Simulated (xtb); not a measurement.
# CH9GeOSi2 (SMILES [SiH3]O[SiH][CH2][GeH3]): GFN1-xTB

Aim: the vertical ionisation energy of CH9GeOSi2 at GFN1-xTB, from 2 runs. 

Program for the calculation: xtb 6.7.1.

18 further runs of the same task are left out: 18 set aside as unsound or not needed.

### 1 The structure to begin with

CH9GeOSi2 has 14 atoms, charge 0, and is taken as a doublet. As SMILES, `[SiH3]O[SiH][CH2][GeH3]`. Geometry: a GFN2-xTB relaxation, a rough one for these elements and not checked as a minimum. This is one conformer, not always the lowest.

Bond lengths: Si1–O2 1.617 Å, O2–Si3 1.628 Å, Si3–C4 1.902 Å, C4–Ge5 1.962 Å, Si1–H6 1.463 Å, Si1–H7 1.465 Å, Si1–H8 1.458 Å, Si3–H9 1.468 Å, C4–H10 1.090 Å, C4–H11 1.088 Å, Ge5–H12 1.497 Å, Ge5–H13 1.494 Å, Ge5–H14 1.505 Å. Some angles: Si1–O2–Si3 154.4°, O2–Si3–C4 109.9°, Si3–C4–Ge5 110.2°, O2–Si1–H6 107.2°, O2–Si1–H7 108.6°, O2–Si1–H8 104.0°, O2–Si3–H9 102.6°, C4–Si3–H9 113.1°, Si3–C4–H10 109.2°, Si3–C4–H11 109.5°.

### 2 Energy and gradient at GFN1-xTB

xcontrol reads:

```
$chrg 0
$spin 1
$end
```

coord reads:

```
$coord angs
    -2.1628400    -0.1842600     1.0656400  Si
    -0.6553400    -0.6357000     1.4395700  O
     0.9435100    -0.7831400     1.1678300  Si
     1.3047900    -0.5915700    -0.6897300  C
     1.0510500     1.2748200    -1.2402100  Ge
    -2.2706400     1.2460100     1.3534200  H
    -2.3920000    -0.4510300    -0.3567200  H
    -3.0008100    -1.0114100     1.9251100  H
     1.2327400    -2.1301100     1.6760400  H
     0.6418900    -1.2481700    -1.2541100  H
     2.3289800    -0.8975600    -0.8943800  H
     2.0163400     2.1707700    -0.5283000  H
    -0.3266500     1.7749300    -0.9506300  H
     1.2889700     1.4664200    -2.7135200  H
$end
```

Run with:

```bash
$ xtb coord --json -I xcontrol --gfn 1 --grad > out.txt 2> xtb.err
```

Output:

```text
* xtb version 6.7.1
[...]
          :  # basis functions                  56          :
[...]
          :  # electrons                        31          :
[...]
          :  Hamiltonian                  GFN1-xTB          :
[...]
          :  net charge                          0          :
          :  unpaired electrons                  1          :
[...]
   *** convergence criteria satisfied after 13 iterations ***
[...]
         ::                     SUMMARY                     ::
         :::::::::::::::::::::::::::::::::::::::::::::::::::::
         :: total energy             -17.120431710696 Eh    ::
         :: gradient norm              0.038393166133 Eh/a0 ::
         :: HOMO-LUMO gap              2.822265984836 eV    ::
         ::.................................................::
         :: SCC energy               -17.259386375192 Eh    ::
         :: -> electrostatic           0.041942492430 Eh    ::
         :: repulsion energy           0.144934670054 Eh    ::
         :: dispersion energy         -0.005980005558 Eh    ::
         :: halogen bond corr.         0.000000000000 Eh    ::
         :: add. restraining           0.000000000000 Eh    ::
         :: total charge               0.000000000000 e     ::
         :::::::::::::::::::::::::::::::::::::::::::::::::::::
[...]
        16        1.0000           -0.3275072              -8.9119 (HOMO)
        17                         -0.2237909              -6.0897 (LUMO)
[...]
     #   Z sym  total        # sym  WBO       # sym  WBO       # sym  WBO
 ---------------------------------------------------------------------------
     1  14 Si   4.227 --     2 O    1.292     8 H    0.939     6 H    0.929
                             7 H    0.924
     2   8 O    2.569 --     1 Si   1.292     3 Si   1.247
     3  14 Si   3.700 --     2 O    1.247     4 C    1.037     9 H    0.935
                             5 Ge   0.271
     4   6 C    3.954 --     3 Si   1.037     5 Ge   0.967    11 H    0.910
                            10 H    0.903
     5  32 Ge   4.130 --     4 C    0.967    12 H    0.922    14 H    0.917
                            13 H    0.915     3 Si   0.271
     6   1 H    0.992 --     1 Si   0.929
     7   1 H    0.991 --     1 Si   0.924
     8   1 H    0.989 --     1 Si   0.939
     9   1 H    1.004 --     3 Si   0.935
[...]
          | TOTAL ENERGY              -17.120431710696 Eh   |
          | GRADIENT NORM               0.038393166133 Eh/α |
          | HOMO-LUMO GAP               2.822265984836 eV   |
           -------------------------------------------------
[...]
```

Standard error:

```text
normal termination of xtb
```

Wall time 0.029 s (1 thread of AMD EPYC 9R45 (Zen 5), shared host).

### 3 The singlet cation, same level

.CHRG reads:

```
1
```

.UHF reads:

```
0
```

mol.coord reads:

```
$coord
     -4.087175251386     -0.348200935724      2.013767747446  si
     -1.238413118512     -1.201298897425      2.720393037228  o
      1.782975495846     -1.479920117239      2.206878860122  si
      2.465695750150     -1.117905283545     -1.303400799938  c
      1.986196643288      2.409060658195     -2.343657237022  ge
     -4.290887727620      2.354617648545      2.557593131591  h
     -4.520224890105     -0.852323173990     -0.674103103177  h
     -5.670709052038     -1.911287899708      3.637930659778  h
      2.329540982871     -4.025324515327      3.167256573918  h
      1.212996302136     -2.358699456974     -2.369924430154  h
      4.401134349731     -1.696142580419     -1.690133251343  h
      3.810330374128      4.102160779554     -0.998342311640  h
     -0.617279038609      3.354131590382     -1.796430345853  h
      2.435800282859      2.771132183674     -5.127809633695  h
$end
```

Run with:

```bash
$ xtb mol.coord --gfn 1 --grad > out.txt
```

Output:

```text
* xtb version 6.7.1
[...]
          :  # basis functions                  56          :
[...]
          :  # electrons                        30          :
[...]
          :  Hamiltonian                  GFN1-xTB          :
[...]
          :  net charge                          1          :
          :  unpaired electrons                  0          :
[...]
   *** convergence criteria satisfied after 13 iterations ***
[...]
         ::                     SUMMARY                     ::
         :::::::::::::::::::::::::::::::::::::::::::::::::::::
         :: total energy             -16.694996276843 Eh    ::
         :: gradient norm              0.087332108724 Eh/a0 ::
         :: HOMO-LUMO gap              1.911145917028 eV    ::
         ::.................................................::
         :: SCC energy               -16.833950941334 Eh    ::
         :: -> electrostatic           0.118662285131 Eh    ::
         :: repulsion energy           0.144934670049 Eh    ::
         :: dispersion energy         -0.005980005558 Eh    ::
         :: halogen bond corr.         0.000000000000 Eh    ::
         :: add. restraining           0.000000000000 Eh    ::
         :: total charge               1.000000000000 e     ::
         :::::::::::::::::::::::::::::::::::::::::::::::::::::
[...]
        15        2.0000           -0.5950721             -16.1927 (HOMO)
        16                         -0.5248388             -14.2816 (LUMO)
[...]
     #   Z sym  total        # sym  WBO       # sym  WBO       # sym  WBO
 ---------------------------------------------------------------------------
     1  14 si   4.016 --     2 o    1.106     8 h    0.925     6 h    0.911
                             7 h    0.904     3 si   0.100
     2   8 o    2.604 --     3 si   1.451     1 si   1.106
     3  14 si   3.837 --     2 o    1.451     4 c    1.117     9 h    0.878
                             5 ge   0.120     1 si   0.100
     4   6 c    3.964 --     3 si   1.117    11 h    0.894    10 h    0.876
                             5 ge   0.868
     5  32 ge   3.832 --    12 h    0.899    14 h    0.894    13 h    0.892
                             4 c    0.868     3 si   0.120
     6   1 h    0.992 --     1 si   0.911
     7   1 h    0.991 --     1 si   0.904
     8   1 h    0.987 --     1 si   0.925
     9   1 h    0.991 --     3 si   0.878
[...]
          | TOTAL ENERGY              -16.694996276843 Eh   |
          | GRADIENT NORM               0.087332108724 Eh/α |
          | HOMO-LUMO GAP               1.911145917028 eV   |
           -------------------------------------------------
[...]
```

Standard error:

```text
normal termination of xtb
```

It took 0.038 s on 1 thread of AMD EPYC 9R45 (Zen 5), shared host.

### 4 What came out

At GFN1-xTB:

| quantity | value |
| --- | --- |
| doublet CH9GeOSi2: total energy | -17.12043 Eh |
| doublet CH9GeOSi2: dipole moment | 1.57 D |
| doublet CH9GeOSi2: HOMO energy (partly filled) | -8.91 eV |
| doublet CH9GeOSi2: LUMO energy | -6.09 eV |
| doublet CH9GeOSi2: dispersion energy | -15.70 kJ/mol |
| doublet CH9GeOSi2: largest force on an atom | 1.451 eV/Å |
| singlet cation: total energy | -16.69500 Eh |
| singlet cation: HOMO energy | -16.19 eV |
| singlet cation: LUMO energy | -14.28 eV |
| singlet cation: HOMO–LUMO gap | 1.91 eV |
| singlet cation: dispersion energy | -15.70 kJ/mol |
| singlet cation: largest force on an atom | 2.577 eV/Å |
| vertical ionisation energy (to the singlet cation) | 11.577 eV |

The vertical ionisation energy comes to 11.58 eV (1117 kJ/mol). The largest force (doublet CH9GeOSi2) is 1.45 eV/Å: the shape isn't a stationary point for this species at this level. Only the singlet of the ionised species was computed; a triplet could lie lower. No empirical shift is applied, and without it xTB methods put this difference several eV too high.
